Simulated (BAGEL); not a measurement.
# CH6OSSi (SMILES C[SiH](O)S) at HF/6-31G(d) (density fitting with qzvpp-jkfit, spherical functions)

What is the vertical ionisation energy of CH6OSSi at HF/6-31G* (density fitting with qzvpp-jkfit, spherical functions)? 

Program for the calculation: BAGEL 1.2.2.

### 1 The structure to begin with

The species is CH6OSSi (10 atoms), meant as a singlet with charge 0. SMILES: `C[SiH](O)S`. The coordinates come from a PBE0-D4/def2-TZVP relaxation. This is one conformer, not always the lowest.

Bond lengths: C1–Si2 1.852 Å, Si2–O3 1.646 Å, Si2–S4 2.141 Å, C1–H5 1.092 Å, C1–H6 1.093 Å, C1–H7 1.092 Å, Si2–H8 1.487 Å, O3–H9 0.959 Å, S4–H10 1.345 Å. Some angles: C1–Si2–O3 105.8°, C1–Si2–S4 113.0°, O3–Si2–S4 112.0°, C1–Si2–H8 112.4°, O3–Si2–H8 111.7°, S4–Si2–H8 102.1°, Si2–C1–H5 110.6°, Si2–C1–H6 110.2°, Si2–C1–H7 110.7°, Si2–O3–H9 116.8°.

### 2 The energy at HF/6-31G(d) (density fitting with qzvpp-jkfit, spherical functions)

The input, input.json:

```json
{ "bagel" : [

{
  "title" : "molecule",
  "basis" : "6-31gs.json",
  "df_basis" : "qzvpp-jkfit",
  "angstrom" : "true",
  "geometry" : [
    { "atom" : "C", "xyz" : [   -0.953400,    0.912900,   -0.368400 ] },
    { "atom" : "Si", "xyz" : [   -0.031700,   -0.579100,    0.226500 ] },
    { "atom" : "O", "xyz" : [    0.661100,   -0.139100,    1.653400 ] },
    { "atom" : "S", "xyz" : [    1.417200,   -1.286300,   -1.182600 ] },
    { "atom" : "H", "xyz" : [   -1.481700,    0.692300,   -1.297900 ] },
    { "atom" : "H", "xyz" : [   -1.681600,    1.230200,    0.382200 ] },
    { "atom" : "H", "xyz" : [   -0.267500,    1.743800,   -0.548700 ] },
    { "atom" : "H", "xyz" : [   -0.914800,   -1.764500,    0.386800 ] },
    { "atom" : "H", "xyz" : [    1.285100,   -0.756400,    2.039200 ] },
    { "atom" : "H", "xyz" : [    2.050600,   -0.105000,   -1.287800 ] }
  ]
},
{
  "title" : "hf"
},
{
  "title" : "print",
  "file" : "orbitals.molden",
  "orbitals" : "true"
}

]}
```

The basis set 6-31G* is read from a file made from the Basis Set Exchange's data (not shown).

The run is started by

```sh
$ BAGEL_NUM_THREADS=1 BAGEL input.json > input.out
```

Log:

```text
* using 1 threads per process

  ===============================================================
  ===============================================================

  *** Geometry ***

  { "atom" : "C", "xyz" : [     -1.801665,      1.725131,     -0.696175 ] },
  { "atom" : "Si", "xyz" : [     -0.059904,     -1.094340,      0.428023 ] },
  { "atom" : "O", "xyz" : [      1.249298,     -0.262861,      3.124473 ] },
  { "atom" : "S", "xyz" : [      2.678120,     -2.430755,     -2.234790 ] },
  { "atom" : "H", "xyz" : [     -2.800007,      1.308257,     -2.452676 ] },
  { "atom" : "H", "xyz" : [     -3.177763,      2.324741,      0.722253 ] },
  { "atom" : "H", "xyz" : [     -0.505502,      3.295304,     -1.036893 ] },
  { "atom" : "H", "xyz" : [     -1.728721,     -3.334422,      0.730946 ] },
  { "atom" : "H", "xyz" : [      2.428487,     -1.429389,      3.853530 ] },
  { "atom" : "H", "xyz" : [      3.875072,     -0.198421,     -2.433589 ] },

  Number of auxiliary basis functions:      516

  Since a DF basis is specified, we compute 2- and 3-index integrals:
    o Being stored without compression. Storage requirement is 0.024 GB

  Number of basis functions:       76
  Number of electrons      :       50

    * METHOD: MOLECULE                             0.28

  *** RHF ***

  === Nuclear Repulsion ===
   225.6422685449

      * DIIS with orbital gradients will be used.

  === RHF iteration (6-31gs.json) ===
      0       -802.53167663          0.02017557           0.07
      1       -802.66653243          0.01198117           0.06
      2       -802.72709313          0.00172115           0.07
      3       -802.72888137          0.00043569           0.07
      4       -802.72901073          0.00008505           0.07
      5       -802.72901779          0.00002061           0.07
      6       -802.72901830          0.00000685           0.07
      7       -802.72901836          0.00000172           0.07
      8       -802.72901836          0.00000054           0.07
      9       -802.72901836          0.00000025           0.07
     10       -802.72901836          0.00000008           0.07
     11       -802.72901836          0.00000003           0.07
     12       -802.72901836          0.00000001           0.07
    * SCF iteration converged.

    * Permanent dipole moment:
           (    0.038918,    -0.243130,    -0.241989) a.u.

    * METHOD: HF                                   1.08

    * METHOD: PRINT                                0.01

  ===============================================================
```

It took 1.5 s on 1 thread of Arm Neoverse V1, shared host.

### 3 The doublet cation

The input, job.json:

```json
{ "bagel": [

{
  "title": "molecule",
  "basis": "6-31gs.json",
  "df_basis": "qzvpp-jkfit",
  "angstrom": true,
  "geometry": [
    { "atom": "C", "xyz": [   -0.953400,    0.912900,   -0.368400 ] },
    { "atom": "Si", "xyz": [   -0.031700,   -0.579100,    0.226500 ] },
    { "atom": "O", "xyz": [    0.661100,   -0.139100,    1.653400 ] },
    { "atom": "S", "xyz": [    1.417200,   -1.286300,   -1.182600 ] },
    { "atom": "H", "xyz": [   -1.481700,    0.692300,   -1.297900 ] },
    { "atom": "H", "xyz": [   -1.681600,    1.230200,    0.382200 ] },
    { "atom": "H", "xyz": [   -0.267500,    1.743800,   -0.548700 ] },
    { "atom": "H", "xyz": [   -0.914800,   -1.764500,    0.386800 ] },
    { "atom": "H", "xyz": [    1.285100,   -0.756400,    2.039200 ] },
    { "atom": "H", "xyz": [    2.050600,   -0.105000,   -1.287800 ] }
  ]
},
{
  "title": "uhf",
  "charge": 1,
  "nopen": 1
},
{
  "title": "print",
  "file": "orbitals.molden",
  "orbitals": true
}

]}
```

The basis set 6-31G* is read from a file made from the Basis Set Exchange's data (not shown).

The run is started by

```sh
$ BAGEL_NUM_THREADS=1 BAGEL job.json > job.out
```

Log:

```text
* using 1 threads per process

  ===============================================================
  ===============================================================

  *** Geometry ***

  { "atom" : "C", "xyz" : [     -1.801665,      1.725131,     -0.696175 ] },
  { "atom" : "Si", "xyz" : [     -0.059904,     -1.094340,      0.428023 ] },
  { "atom" : "O", "xyz" : [      1.249298,     -0.262861,      3.124473 ] },
  { "atom" : "S", "xyz" : [      2.678120,     -2.430755,     -2.234790 ] },
  { "atom" : "H", "xyz" : [     -2.800007,      1.308257,     -2.452676 ] },
  { "atom" : "H", "xyz" : [     -3.177763,      2.324741,      0.722253 ] },
  { "atom" : "H", "xyz" : [     -0.505502,      3.295304,     -1.036893 ] },
  { "atom" : "H", "xyz" : [     -1.728721,     -3.334422,      0.730946 ] },
  { "atom" : "H", "xyz" : [      2.428487,     -1.429389,      3.853530 ] },
  { "atom" : "H", "xyz" : [      3.875072,     -0.198421,     -2.433589 ] },

  Number of auxiliary basis functions:      516

  Since a DF basis is specified, we compute 2- and 3-index integrals:
    o Being stored without compression. Storage requirement is 0.024 GB

  Number of basis functions:       76
  Number of electrons      :       50

    * METHOD: MOLECULE                             0.28

  *** Open-shell HF ***

  === Nuclear Repulsion ===
   225.6422685449

      * DIIS with orbital gradients will be used.

  === UHF iteration (6-31gs.json) ===
      0       -802.15815013          0.04268925           0.13
      1       -802.31418734          0.02764757           0.13
      2       -802.36461809          0.01863963           0.13
      3       -802.40110445          0.00129122           0.13
      4       -802.40187405          0.00050275           0.13
      5       -802.40202475          0.00019496           0.13
      6       -802.40208001          0.00011120           0.13
      7       -802.40210620          0.00007696           0.13
      8       -802.40212132          0.00005528           0.13
      9       -802.40213233          0.00003081           0.13
     10       -802.40213569          0.00001420           0.13
     11       -802.40213632          0.00000754           0.13
     12       -802.40213651          0.00000378           0.13
     13       -802.40213657          0.00000196           0.13
     14       -802.40213658          0.00000095           0.13
     15       -802.40213658          0.00000044           0.13
     16       -802.40213658          0.00000032           0.13
     17       -802.40213658          0.00000027           0.13
     18       -802.40213658          0.00000018           0.13
     19       -802.40213658          0.00000012           0.13
     20       -802.40213658          0.00000008           0.13
     21       -802.40213658          0.00000006           0.13
     22       -802.40213658          0.00000003           0.14
     23       -802.40213658          0.00000001           0.13
     24       -802.40213658          0.00000001           0.13
    * SCF iteration converged.

    * S^2 (UHF) is 0.7604

    * Permanent dipole moment:
           (   -1.132892,     0.638651,     1.101197) a.u.

    * METHOD: UHF                                  3.46

    * METHOD: PRINT                                0.01

  ===============================================================
```

It took 3.9 s on 1 thread of Arm Neoverse V1, shared host.

### 4 Summary of results

Level: HF/6-31G* (density fitting with qzvpp-jkfit, spherical functions).

| quantity | value |
| --- | --- |
| singlet CH6OSSi: total energy | -802.72902 Eh |
| singlet CH6OSSi: dipole moment | 0.88 D |
| singlet CH6OSSi: HOMO energy | -10.33 eV |
| singlet CH6OSSi: LUMO energy | 4.51 eV |
| singlet CH6OSSi: HOMO–LUMO gap | 14.84 eV |
| doublet cation: total energy | -802.40214 Eh |
| doublet cation: ⟨S²⟩ | 0.760 |
| vertical ionisation energy (to the doublet cation) | 8.895 eV |

**Reading.** Removing an electron at fixed nuclei costs 8.89 eV (858 kJ/mol). The negative HOMO energy of the first species, 10.33 eV, lies 1.44 eV above that difference.
